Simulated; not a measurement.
# BaVO3: a scan of the volume

The task, for BaVO3: follow the energy without spin against volume.

Computed with an electronic-structure code (DFT PBE, scalar-relativistic, plane waves, PAW, unless a step's input says otherwise).

### 1 The structure to begin with

Symmetry: Pm-3m, No. 221, cubic system. Conventional cell: a = 3.982 Å, b = 3.982 Å, c = 3.982 Å, α = 90.00°, β = 90.00°, γ = 90.00°. Ba (site symmetry m-3m) is surrounded by 12 O at 2.82 Å. V (site symmetry m-3m) is surrounded by 6 O at 1.99 Å. O (site symmetry 4/mmm) is surrounded by 2 V at 1.99 Å and 4 Ba at 2.82 Å.

Structure file:

```
Ba V O
1.0
     3.98249    0.00000    0.00000
     0.00000    3.98249    0.00000
     0.00000    0.00000    3.98249
Ba V O
1 1 3
Direct
  0.00000 0.00000 0.00000
  0.50000 0.50000 0.50000
  0.50000 0.00000 0.50000
  0.00000 0.50000 0.50000
  0.50000 0.50000 0.00000
```

The structure comes from the Materials Project (structure only); it is used as listed.

### 2 The base input

input.yaml reads:

```yaml
crystal:
  lattice:
    - [3.982485, 0.0, 0.0]
    - [0.0, 3.982485, 0.0]
    - [0.0, 0.0, 3.982485]
  atoms:
    - { symbol: Ba, position: [0.0, 0.0, 0.0] }
    - { symbol: V, position: [0.5, 0.5, 0.5], spin: 0.55 }
    - { symbol: O, position: [0.5, 0.0, 0.5] }
    - { symbol: O, position: [0.0, 0.5, 0.5] }
    - { symbol: O, position: [0.5, 0.5, 0.0] }
basis:
  ecutwfc: 420
kpoints:
  mp_grid: { grid: [10, 10, 10] }
hamiltonian:
  xc: pbe
scf:
  occupations: { method: gaussian, width: 0.1 }
output:
  forces: true
  stress: true
  eigenvalues: true
  populations: true
magnetization:
  spin_polarized: true
```

Its results, from an earlier run: -2114.0316 eV/atom at zero smearing, pressure -4.06 GPa, largest force 0.000 eV/Å, no gap on the mesh, site moments V +0.34 μB, in 11 SCF cycles and 31 s.

### 3 V/V0 = 0.8, start: no spin polarisation

input.yaml reads:

```yaml
crystal:
  lattice:
    - [3.6970115812, 0.0, 0.0]
    - [0.0, 3.6970115812, 0.0]
    - [0.0, 0.0, 3.6970115812]
  atoms:
    - { symbol: Ba, position: [0.0, 0.0, 0.0] }
    - { symbol: V, position: [0.5, 0.5, 0.5] }
    - { symbol: O, position: [0.5, 0.0, 0.5] }
    - { symbol: O, position: [0.0, 0.5, 0.5] }
    - { symbol: O, position: [0.5, 0.5, 0.0] }
basis:
  ecutwfc: 420
kpoints:
  mp_grid: { grid: [10, 10, 10] }
hamiltonian:
  xc: pbe
scf:
  occupations: { method: gaussian, width: 0.1 }
  lower_state_search: "off"
output:
  forces: true
  stress: true
  eigenvalues: true
```

Run with:

```bash
> dft run input.yaml --threads 1 --pin off --max-ram 2560MiB --backend cpu --events-out ev --progress --plain --runs-dir out
```

### 4 V/V0 = 0.86, start: no spin polarisation

input.yaml: that of step 3 with these lines changed.

```diff
@@ -2,5 +2,5 @@
   lattice:
-    - [3.6970115812, 0.0, 0.0]
-    - [0.0, 3.6970115812, 0.0]
-    - [0.0, 0.0, 3.6970115812]
+    - [3.7872179512, 0.0, 0.0]
+    - [0.0, 3.7872179512, 0.0]
+    - [0.0, 0.0, 3.7872179512]
   atoms:
```

### 5 V/V0 = 0.92, start: no spin polarisation

input.yaml: that of step 4 with these lines changed.

```diff
@@ -2,5 +2,5 @@
   lattice:
-    - [3.7872179512, 0.0, 0.0]
-    - [0.0, 3.7872179512, 0.0]
-    - [0.0, 0.0, 3.7872179512]
+    - [3.8733204116, 0.0, 0.0]
+    - [0.0, 3.8733204116, 0.0]
+    - [0.0, 0.0, 3.8733204116]
   atoms:
```

### 6 V/V0 = 0.96, start: no spin polarisation

input.yaml: that of step 5 with these lines changed.

```diff
@@ -2,5 +2,5 @@
   lattice:
-    - [3.8733204116, 0.0, 0.0]
-    - [0.0, 3.8733204116, 0.0]
-    - [0.0, 0.0, 3.8733204116]
+    - [3.9286610371, 0.0, 0.0]
+    - [0.0, 3.9286610371, 0.0]
+    - [0.0, 0.0, 3.9286610371]
   atoms:
@@ -24 +24,5 @@
   eigenvalues: true
+  write_density: true
+  write_potential: true
+  elf: true
+  volumetric_format: npy
```

### 7 V/V0 = 1.04, start: no spin polarisation

input.yaml: that of step 6 with these lines changed.

```diff
@@ -2,5 +2,5 @@
   lattice:
-    - [3.9286610371, 0.0, 0.0]
-    - [0.0, 3.9286610371, 0.0]
-    - [0.0, 0.0, 3.9286610371]
+    - [4.0348921283, 0.0, 0.0]
+    - [0.0, 4.0348921283, 0.0]
+    - [0.0, 0.0, 4.0348921283]
   atoms:
@@ -24,5 +24 @@
   eigenvalues: true
-  write_density: true
-  write_potential: true
-  elf: true
-  volumetric_format: npy
```

### 8 V/V0 = 1.1, start: no spin polarisation

input.yaml: that of step 7 with these lines changed.

```diff
@@ -2,5 +2,5 @@
   lattice:
-    - [4.0348921283, 0.0, 0.0]
-    - [0.0, 4.0348921283, 0.0]
-    - [0.0, 0.0, 4.0348921283]
+    - [4.1110400756, 0.0, 0.0]
+    - [0.0, 4.1110400756, 0.0]
+    - [0.0, 0.0, 4.1110400756]
   atoms:
```

### 9 V/V0 = 1.18, start: no spin polarisation

input.yaml: that of step 8 with these lines changed.

```diff
@@ -2,5 +2,5 @@
   lattice:
-    - [4.1110400756, 0.0, 0.0]
-    - [0.0, 4.1110400756, 0.0]
-    - [0.0, 0.0, 4.1110400756]
+    - [4.2083787386, 0.0, 0.0]
+    - [0.0, 4.2083787386, 0.0]
+    - [0.0, 0.0, 4.2083787386]
   atoms:
```

(Steps that only read results are left out.)

What results come out of these runs, taken together? Wanted: lowest point, start “no spin polarisation”.

The runs gave:

```
                                  quantity        value
lowest point, start “no spin polarisation”  V/V0 = 0.96
```

**Reading.** For the start “no spin polarisation” the lowest point lies at V/V0 = 0.96. The pressure passes through zero near V/V0 = 0.975, about 12.32 Å³/atom. The base cell is magnetic, so this curve without spin is not the ground state's. Spin polarisation is off in the runs that give these values; a magnetic solution could lie lower.

Time and hardware: 8 of the runs behind this (PBE single point; inputs of 5 atoms) needed 7.9 to 31 s of wall time each (median 9.4 s), on one thread of Arm Neoverse N1. The hosts were shared, so the times are rough. The program was a development build.
